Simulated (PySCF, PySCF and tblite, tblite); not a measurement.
**C₇H₆F₂: a path driven as a shift of bonds, and NMR exchange**

How fast is a shift of bonds in C₇H₆F₂ (`FC1=CC=CCC=C1F`), and when do the exchanging lines merge?

Computed with tblite 0.8.0 (tight binding) and PySCF 2.14.0 (DFT, with response routines of our own); each step states its level. Atoms count from 0 throughout.

## Step 1: The starting structure

15 atoms, charge 0, multiplicity 1; geometry from: force field or distance geometry start.

Bonds of the start (Å): C1–C2 1.33, C1–C7 1.43, C2–C3 1.45, C2–H9 1.08, C3–C4 1.34, C3–H10 1.08, C4–C5 1.50, C4–H11 1.09, C5–C6 1.49, C5–H12 1.11, C5–H13 1.09, C6–C7 1.34, C6–H14 1.09, C7–F8 1.36, F0–C1 1.37.

## Step 2: GFN2-xTB relaxation, start minimum

What the job is given:

```
{"job": {"xc": "GFN2-xTB", "basis": "xTB", "kind": "relax"}, "charge": 0, "multiplicity": 1}
F      2.515300    -1.731200    -0.157000
C      1.417400    -0.913300    -0.096800
C      1.673200     0.392900    -0.045700
C      0.734100     1.498100     0.015800
C     -0.603000     1.452100     0.079800
C     -1.575900     0.313800     0.064900
C     -1.074900    -1.088300    -0.004800
C      0.165500    -1.596300    -0.060500
F      0.251500    -2.956000    -0.115200
H      2.706600     0.695100    -0.072600
H      1.207000     2.470800     0.040100
H     -1.103200     2.420800     0.127100
H     -2.190500     0.404200     0.982500
H     -2.246000     0.464700    -0.783800
H     -1.881800    -1.819600     0.004400
```

Run with:

```bash
$ OMP_NUM_THREADS=1 python ens_run.py task.json out
```

This one command runs the whole study; its stages follow in the order run.

What it wrote:

```text
step      E/eV     max force
  0    -746.68482    1.378
  1    -746.71436    0.845
  2    -746.72200    0.238
  3    -746.72414    0.119
  4    -746.72635    0.115
  5    -746.72757    0.092
  6    -746.72824    0.058
  7    -746.72892    0.060
  8    -746.72953    0.058
  9    -746.72987    0.041
 10    -746.72997    0.023
 11    -746.73001    0.019
 12    -746.73005    0.018
 13    -746.73008    0.016
 14    -746.73010    0.008
 15    -746.73010    0.005
 16    -746.73010    0.004
 17    -746.73011    0.004
 18    -746.73011    0.002
 19    -746.69810    0.940
 20    -746.72639    0.412
 21    -746.73262    0.211
 22    -746.73639    0.217
 23    -746.73755    0.066
 24    -746.73793    0.047
 25    -746.73811    0.045
 26    -746.73833    0.044
 27    -746.73865    0.046
 28    -746.73891    0.041
 29    -746.73906    0.037
 30    -746.73916    0.037
 31    -746.73933    0.039
 32    -746.73963    0.061
 33    -746.74009    0.075
 34    -746.74056    0.059
 35    -746.74095    0.045
 36    -746.74137    0.051
 37    -746.74193    0.067
 38    -746.74269    0.097
 39    -746.74364    0.102
 40    -746.74506    0.103
 41    -746.74783    0.162
 42    -746.75239    0.295
 43    -746.75938    0.318
 44    -746.76995    0.351
 45    -746.76369    0.612
 46    -746.78416    0.245
 47    -746.78987    0.236
 48    -746.81141    0.417
 49    -746.82311    0.344
 50    -746.83945    0.557
 51    -746.86167    0.320
 52    -746.88901    0.284
 53    -746.90376    0.372
 54    -746.91594    0.375
 55    -746.92821    0.254
 56    -746.94127    0.194
 57    -746.94985    0.165
 58    -746.95558    0.118
 59    -746.95836    0.114
 60    -746.96063    0.119
 61    -746.96224    0.086
 62    -746.96339    0.082
 63    -746.96424    0.098
 64    -746.96515    0.088
 65    -746.96623    0.071
 66    -746.96715    0.066
 67    -746.96772    0.046
 68    -746.96806    0.044
 69    -746.96828    0.033
 70    -746.96842    0.029
 71    -746.96850    0.020
 72    -746.96857    0.020
 73    -746.96864    0.020
 74    -746.96868    0.019
 75    -746.96872    0.015
 76    -746.96875    0.014
 77    -746.96878    0.010
 78    -746.96880    0.009
 79    -746.96882    0.011
 80    -746.96884    0.015
 81    -746.96887    0.015
 82    -746.96890    0.010
 83    -746.96891    0.009
 84    -746.96892    0.008
 85    -746.96893    0.008
 86    -746.96894    0.007
 87    -746.96894    0.004
 88    -746.96894    0.004
 89    -746.96894    0.002
```

The energy fell by 0.284 eV, and the atoms moved 0.75 Å (root mean square).

## Step 3: Relaxed scan, to the middle

What the job is given:

```
{"job": {"xc": "GFN2-xTB", "basis": "xTB", "coordinate": [["d", [12, 5], 1], ["d", [12, 1], -1]], "kind": "drive"}, "charge": 0, "multiplicity": 1}
F      2.288894    -1.731726     0.591263
C      1.298842    -0.887374     0.225391
C      1.550753     0.435999     0.224848
C      0.651367     1.429146    -0.293165
C     -0.682014     1.359598    -0.241766
C     -1.384477     0.280247     0.528372
C     -1.128640    -0.984144    -0.222866
C      0.096946    -1.516011    -0.273114
F      0.276384    -2.716525    -0.869838
H      2.540643     0.754689     0.519372
H      1.123960     2.279945    -0.764379
H     -1.288161     2.097549    -0.745255
H     -0.956881     0.211180     1.533132
H     -2.450959     0.478265     0.603846
H     -1.941075    -1.479471    -0.731660
```

What it wrote:

```text
point  coordinate     E/eV
  0     -1.584     -746.95922
  1     -1.433     -746.92985
  2     -1.285     -746.87617
  3     -1.137     -746.79427
  4     -0.991     -746.68104
  5     -0.845     -746.53398
  6     -0.697     -746.35261
  7     -0.544     -746.14113
  8     -0.382     -745.91402
  9     -0.205     -745.70644
 10     -0.009     -745.59175
```

The highest point is number 10, 31.5 kcal/mol above the first.

## Step 4: Relaxed scan, from the middle, back

What the job is given:

```
{"job": {"xc": "GFN2-xTB", "basis": "xTB", "coordinate": [["d", [12, 5], 1], ["d", [12, 1], -1]], "kind": "drive"}, "charge": 0, "multiplicity": 1}
F      1.771493    -1.449503     1.404160
C      0.937360    -0.737048     0.600309
C      1.477018     0.424673     0.007930
C      0.625821     1.403251    -0.479818
C     -0.725260     1.372252    -0.188138
C     -1.324655     0.217952     0.377287
C     -1.171628    -1.033635    -0.412012
C      0.040489    -1.549187    -0.282199
F      0.537753    -2.610332    -0.927712
H      2.531721     0.628188     0.119074
H      1.057313     2.288930    -0.919586
H     -1.279299     2.299047    -0.229762
H     -0.231952    -0.175034     1.184563
H     -2.289425     0.354232     0.855539
H     -1.956705    -1.405764    -1.043728
```

What it wrote:

```text
point  coordinate     E/eV
  0     -0.211     -745.71196
  1     -0.386     -745.91898
  2     -0.546     -746.14299
  3     -0.696     -746.35067
  4     -0.840     -746.52813
  5     -0.985     -746.67560
  6     -1.128     -746.78774
  7     -1.273     -746.87088
```

## Step 5: Relaxed scan, from the middle, on

job is that of step 4.

What it wrote:

```text
point  coordinate     E/eV
  0      0.179     -745.63453
  1      0.365     -745.80755
  2      0.532     -746.02424
  3      0.686     -746.23124
  4      0.833     -746.40993
  5      0.980     -746.55714
  6      1.126     -746.67175
  7      1.274     -746.75647
```

## Step 6: Nudged elastic band, leg 1

What the job is given:

```
{"job": {"xc": "GFN2-xTB", "basis": "xTB", "kind": "neb"}, "charge": 0, "multiplicity": 1}
F      2.298459    -1.717767     0.585637
C      1.303614    -0.878912     0.220120
C      1.548584     0.445754     0.218558
C      0.643394     1.433271    -0.300265
C     -0.689489     1.356630    -0.247319
C     -1.385234     0.274718     0.525258
C     -1.124001    -0.989251    -0.224746
C      0.104453    -1.514406    -0.276388
F      0.289407    -2.714668    -0.871882
H      2.536922     0.770130     0.512277
H      1.110850     2.285732    -0.773541
H     -1.300013     2.090396    -0.751642
H     -0.956183     0.208733     1.529553
H     -2.452506     0.467519     0.601802
H     -1.934695    -1.489564    -0.731445
```

What it wrote:

```text
image   E - E0 / eV
  0       0.0000
  1       0.0789
  2       0.4299
  3       1.3804
  4       0.4916
  5       0.1704
  6       0.1007
```

The highest point is number 3, 31.8 kcal/mol above the first.

## Step 7: Saddle search, leg 1

What the job is given:

```
{"job": {"xc": "GFN2-xTB", "basis": "xTB", "kind": "saddle"}, "charge": 0, "multiplicity": 1}
F      1.777824    -1.429680     1.411839
C      0.929519    -0.733138     0.608454
C      1.470141     0.419643    -0.015679
C      0.622635     1.402665    -0.487632
C     -0.729744     1.376095    -0.177985
C     -1.334757     0.218684     0.357240
C     -1.163062    -1.034917    -0.423695
C      0.044835    -1.556531    -0.276479
F      0.542540    -2.630145    -0.900809
H      2.532053     0.604781     0.054822
H      1.051031     2.290015    -0.928031
H     -1.270145     2.311869    -0.179325
H     -0.229677    -0.177545     1.190620
H     -2.303436     0.343205     0.833220
H     -1.939756    -1.404999    -1.066562
```

What it wrote:

```text
step      E/eV     max force
  0    -745.58853   0.0858
  1    -745.58937   0.0022
lowest wavenumbers (cm-1): -1201.9 146.3 231.3 272.7 296.8 358.5
```

Point group C1; 1 imaginary mode, 1202i cm⁻¹, carried by H12, C5. Steps downhill from it reached both ends.

## Step 8: DFT refinement, start: B3LYP-D3(BJ)/def2-SVP

What the job is given:

```
{"job": {"xc": "B3LYP", "basis": "def2-SVP", "kind": "refine"}, "charge": 0, "multiplicity": 1}
F      2.288894    -1.731726     0.591263
C      1.298842    -0.887374     0.225391
C      1.550753     0.435999     0.224848
C      0.651367     1.429146    -0.293165
C     -0.682014     1.359598    -0.241766
C     -1.384477     0.280247     0.528372
C     -1.128640    -0.984144    -0.222866
C      0.096946    -1.516011    -0.273114
F      0.276384    -2.716525    -0.869838
H      2.540643     0.754689     0.519372
H      1.123960     2.279945    -0.764379
H     -1.288161     2.097549    -0.745255
H     -0.956881     0.211180     1.533132
H     -2.450959     0.478265     0.603846
H     -1.941075    -1.479471    -0.731660
```

What it wrote:

```text
step      E/eV     max force
  0    -12779.94700   0.8430
  1    -12780.01811   0.1312
  2    -12780.02006   0.0407
  3    -12780.02027   0.0066
```

Wall time 66 s (1 thread of Arm Neoverse V1, shared host); peak memory 0.63 GiB.

Gain 0.073 eV; displacement 0.07 Å root mean square.

**DFT refinement, saddle of leg 1: B3LYP-D3(BJ)/def2-SVP**

What the job is given:

```
{"job": {"xc": "B3LYP", "basis": "def2-SVP", "kind": "refine"}, "charge": 0, "multiplicity": 1}
F      1.777531    -1.437210     1.409010
C      0.933307    -0.735910     0.605239
C      1.472136     0.421171    -0.010875
C      0.622793     1.401969    -0.487147
C     -0.729096     1.374504    -0.181841
C     -1.331049     0.218460     0.361651
C     -1.165999    -1.035178    -0.420025
C      0.042878    -1.555672    -0.277894
F      0.539938    -2.625643    -0.908086
H      2.531543     0.613155     0.070139
H      1.048647     2.289865    -0.928436
H     -1.274157     2.307833    -0.194150
H     -0.222533    -0.179548     1.186987
H     -2.299759     0.347767     0.834748
H     -1.946181    -1.405563    -1.059321
```

What it wrote:

```text
step      E/eV     max force
  0    -12778.29561   0.8103
  1    -12778.36944   0.2136
  2    -12778.37103   0.0263
  3    -12778.37110   0.0145
```

Run time: 72 s. Hardware: 1 thread of Arm Neoverse V1, shared host; peak memory 0.63 GiB.

Relaxing gained 0.075 eV and moved the atoms by 0.05 Å on average (rms).

DFT refinement, end: B3LYP-D3(BJ)/def2-SVP:

What the job is given:

```
{"job": {"xc": "B3LYP", "basis": "def2-SVP", "kind": "refine"}, "charge": 0, "multiplicity": 1}
F      2.058147    -1.525825     1.118846
C      0.993140    -0.734002     0.783320
C      1.430156     0.454120    -0.015442
C      0.587960     1.452468    -0.299039
C     -0.824454     1.445878    -0.036920
C     -1.618527     0.355920    -0.106222
C     -1.177521    -0.968721    -0.434136
C      0.022135    -1.460460    -0.106649
F      0.420895    -2.658597    -0.561636
H      2.461953     0.460737    -0.330885
H      0.974616     2.337644    -0.785635
H     -1.290197     2.413718     0.091245
H      0.500174    -0.434624     1.721232
H     -2.689241     0.489235    -0.031217
H     -1.855674    -1.599174    -0.990886
```

What it wrote:

```text
step      E/eV     max force
  0    -12779.92881   0.9379
  1    -12779.99747   0.2048
  2    -12779.99905   0.0507
  3    -12779.99927   0.0117
```

Wall time 71 s (1 thread of Arm Neoverse V1, shared host); peak memory 0.63 GiB.

Gain 0.070 eV; displacement 0.06 Å root mean square.

## Step 9: Shieldings, start: CAM-B3LYP/pcSseg-1

What the job is given:

```
{"job": {"kind": "nmr", "xc": "CAM-B3LYP", "basis": "pcSseg-1", "pop": false}, "charge": 0, "multiplicity": 1}
F      2.304697    -1.745008     0.531852
C      1.315283    -0.899966     0.202321
C      1.566738     0.434371     0.195292
C      0.662329     1.463858    -0.275559
C     -0.686069     1.405309    -0.225237
C     -1.404711     0.285147     0.489956
C     -1.135382    -1.017598    -0.212105
C      0.098859    -1.553291    -0.251586
F      0.295949    -2.770183    -0.785867
H      2.586355     0.721916     0.468324
H      1.135008     2.348605    -0.714078
H     -1.276497     2.196082    -0.697361
H     -1.039227     0.230027     1.533445
H     -2.485176     0.476581     0.531456
H     -1.942573    -1.564483    -0.706670
```

What it wrote:

```text
coarse grid: 13496 points
cycle   1  E = -469.5666863878  dE =  1.657e+00  |g| = 6.945e-01  |ddm| = 3.694e+00
cycle   2  E = -469.5275881478  dE =  3.910e-02  |g| = 8.962e-01  |ddm| = 1.088e+00
cycle   3  E = -469.6569072462  dE = -1.293e-01  |g| = 5.449e-02  |ddm| = 6.160e-01
cycle   4  E = -469.6575693874  dE = -6.621e-04  |g| = 2.397e-02  |ddm| = 7.598e-02
cycle   5  E = -469.6577018671  dE = -1.325e-04  |g| = 9.326e-03  |ddm| = 3.061e-02
cycle   6  E = -469.6577218559  dE = -1.999e-05  |g| = 3.302e-03  |ddm| = 1.038e-02
cycle   7  E = -469.6577250230  dE = -3.167e-06  |g| = 6.730e-04  |ddm| = 3.359e-03
final grid: 133896 points
cycle   8  E = -469.7391993734  dE = -3.200e-05  |g| = 5.296e-03  |ddm| = 2.027e-02
cycle   9  E = -469.7391973020  dE =  2.071e-06  |g| = 6.728e-03  |ddm| = 8.990e-03
cycle  10  E = -469.7392047782  dE = -7.476e-06  |g| = 5.022e-04  |ddm| = 5.015e-03
cycle  11  E = -469.7392048269  dE = -4.866e-08  |g| = 1.627e-04  |ddm| = 5.392e-04
cycle  12  E = -469.7392048344  dE = -7.507e-09  |g| = 4.871e-05  |ddm| = 2.132e-04
cycle  13  E = -469.7392048352  dE = -8.212e-10  |g| = 2.706e-05  |ddm| = 6.665e-05
converged SCF energy = -469.7392048352

GIAO shielding tensors (ppm)
atom      isotropic    diamagn.    paramagn.     s11        s22        s33       span
  0 F      294.620     473.680    -179.059    225.839    283.945    374.077    148.238
  1 C       13.776     252.265    -238.488    -82.224     43.693     79.860    162.084
  2 C       58.450     257.570    -199.120    -43.426     65.435    153.341    196.767
  3 C       47.739     254.971    -207.232    -74.451     58.731    158.938    233.390
  4 C       51.306     256.376    -205.070    -37.915     28.567    163.266    201.181
  5 C      157.529     247.839     -90.310    140.037    163.503    169.047     29.010
  6 C       72.340     260.731    -188.391    -14.213     63.142    168.090    182.303
  7 C       16.402     251.195    -234.793    -83.098     53.155     79.150    162.248
  8 F      314.239     472.365    -158.127    234.153    300.328    408.235    174.082
  9 H       24.722      28.966      -4.244     21.977     24.268     27.920      5.943
 10 H       25.014      29.627      -4.612     22.310     25.019     27.714      5.404
 11 H       25.878      30.510      -4.632     21.829     26.691     29.113      7.284
 12 H       29.582      30.339      -0.757     25.489     26.409     36.849     11.360
 13 H       28.684      29.626      -0.942     23.209     27.348     35.495     12.285
 14 H       26.134      29.979      -3.845     21.591     26.973     29.838      8.247
```

Wall time 31 s (1 thread of Arm Neoverse V1, shared host); peak memory 0.92 GiB.

Key values: HOMO -7.97 eV, LUMO -0.39 eV; dipole 2.93 D.

## Step 10: Shieldings, saddle of leg 1: CAM-B3LYP/pcSseg-1

What the job is given:

```
{"job": {"kind": "nmr", "xc": "CAM-B3LYP", "basis": "pcSseg-1", "pop": false}, "charge": 0, "multiplicity": 1}
F      1.824909    -1.473422     1.334703
C      0.956554    -0.753301     0.581230
C      1.479877     0.432597    -0.000478
C      0.630064     1.434876    -0.474771
C     -0.738265     1.397305    -0.189628
C     -1.352585     0.224519     0.337574
C     -1.187074    -1.064763    -0.406555
C      0.032788    -1.584335    -0.252181
F      0.523396    -2.670396    -0.843998
H      2.556742     0.612945     0.075098
H      1.070648     2.350704    -0.875456
H     -1.293504     2.341358    -0.205443
H     -0.223263    -0.157026     1.170424
H     -2.327149     0.371456     0.823122
H     -1.953139    -1.462518    -1.073643
```

What it wrote:

```text
coarse grid: 13496 points
cycle   1  E = -469.4977890648  dE =  1.768e+00  |g| = 7.070e-01  |ddm| = 3.614e+00
cycle   2  E = -469.4471461520  dE =  5.064e-02  |g| = 9.415e-01  |ddm| = 1.124e+00
cycle   3  E = -469.5916638298  dE = -1.445e-01  |g| = 6.587e-02  |ddm| = 6.593e-01
cycle   4  E = -469.5923589339  dE = -6.951e-04  |g| = 4.533e-02  |ddm| = 1.072e-01
cycle   5  E = -469.5928639468  dE = -5.050e-04  |g| = 1.285e-02  |ddm| = 5.048e-02
cycle   6  E = -469.5929012910  dE = -3.734e-05  |g| = 4.079e-03  |ddm| = 1.532e-02
cycle   7  E = -469.5929055063  dE = -4.215e-06  |g| = 8.989e-04  |ddm| = 4.206e-03
final grid: 133896 points
cycle   8  E = -469.6741366155  dE = -3.184e-05  |g| = 5.090e-03  |ddm| = 1.929e-02
cycle   9  E = -469.6741346696  dE =  1.946e-06  |g| = 6.450e-03  |ddm| = 8.973e-03
cycle  10  E = -469.6741414856  dE = -6.816e-06  |g| = 4.497e-04  |ddm| = 4.694e-03
cycle  11  E = -469.6741415207  dE = -3.514e-08  |g| = 1.747e-04  |ddm| = 6.011e-04
cycle  12  E = -469.6741415276  dE = -6.828e-09  |g| = 6.932e-05  |ddm| = 2.662e-04
cycle  13  E = -469.6741415288  dE = -1.232e-09  |g| = 2.583e-05  |ddm| = 8.642e-05
cycle  14  E = -469.6741415290  dE = -1.868e-10  |g| = 6.161e-06  |ddm| = 3.086e-05
converged SCF energy = -469.6741415290

GIAO shielding tensors (ppm)
atom      isotropic    diamagn.    paramagn.     s11        s22        s33       span
  0 F      310.608     471.752    -161.144    250.411    301.834    379.580    129.169
  1 C       45.066     249.472    -204.406      5.084     51.909     78.206     73.122
  2 C       35.157     255.043    -219.885    -50.574      5.107    150.940    201.513
  3 C       42.966     253.307    -210.341    -75.650     39.460    165.089    240.740
  4 C       24.042     254.699    -230.657    -80.227    -12.628    164.981    245.208
  5 C       79.587     253.881    -174.294     18.319     66.184    154.257    135.938
  6 C       79.681     258.604    -178.923      0.730     80.753    157.560    156.830
  7 C       14.261     252.439    -238.178    -66.338     29.055     80.066    146.403
  8 F      312.709     471.157    -158.447    215.334    310.050    412.744    197.410
  9 H       23.851      29.675      -5.824     20.954     23.368     27.232      6.278
 10 H       24.034      29.317      -5.283     20.760     24.832     26.511      5.752
 11 H       23.889      29.906      -6.017     20.750     23.901     27.016      6.266
 12 H       25.885      24.265       1.620     14.569     26.539     36.548     21.980
 13 H       25.422      30.179      -4.757     21.280     25.271     29.714      8.434
 14 H       26.983      29.886      -2.903     23.195     26.430     31.323      8.128
```

It took 41 s on 1 thread of Arm Neoverse V1, shared host; peak memory 0.95 GiB.

This run: HOMO -8.41 eV, LUMO -0.43 eV; dipole 2.98 D.

The fields below are evaluated on a grid from the run's orbitals.

Frontier orbitals at CAM-B3LYP/pcSseg-1, with the share of their density that lies nearest to each atom:

```csv
orbital,energy (eV),lies on
HOMO,-8.41,"C1, C4, C6 about 16 % each; C2 10 %; H12 8 %"
LUMO,-0.43,"C2, C4 about 19 % each; C1, C5 about 13 % each; H12 7 %"
```

ELF in a plane through or near 6 of the atoms.

Ten even steps from '0' (0.00) to '9' (1.00):
```
0000000000000000000000000000
0000000000000000000000000000
0000000000000110000000000000
0000000000018996000000000000
0000000000059999200000000000
0000000110039998000000000000
0000005774245345200110000000
0000004787586129741000000000
0000000355247567563000000000
0000000138972003896224420000
0000489982143002423434420000
0000899994586675798411100000
0000799995785892278300000000
0000035310244565665210000000
0000000000122015763100000000
0000000000000001331000000000
0000000000000000000000000000
0000000000000000000000000000
0000000000000000000000000000
0000000000000000000000000000
```
The map spans 10.5 Å across and 10.5 Å up, centred on the molecule. Atoms in the plane (x, y in Å): C2 (-0.1, 1.5), C4 (-1.5, -0.5), C6 (0.8, -1.4), C7 (1.5, -0.3), H9 (-0.1, 2.6), H11 (-2.6, -0.8).

On the surface of density 0.002 e/bohr³ the electrostatic potential runs from -0.92 V near F0 to 1.08 V near H11.

[end of part 1 of 2]
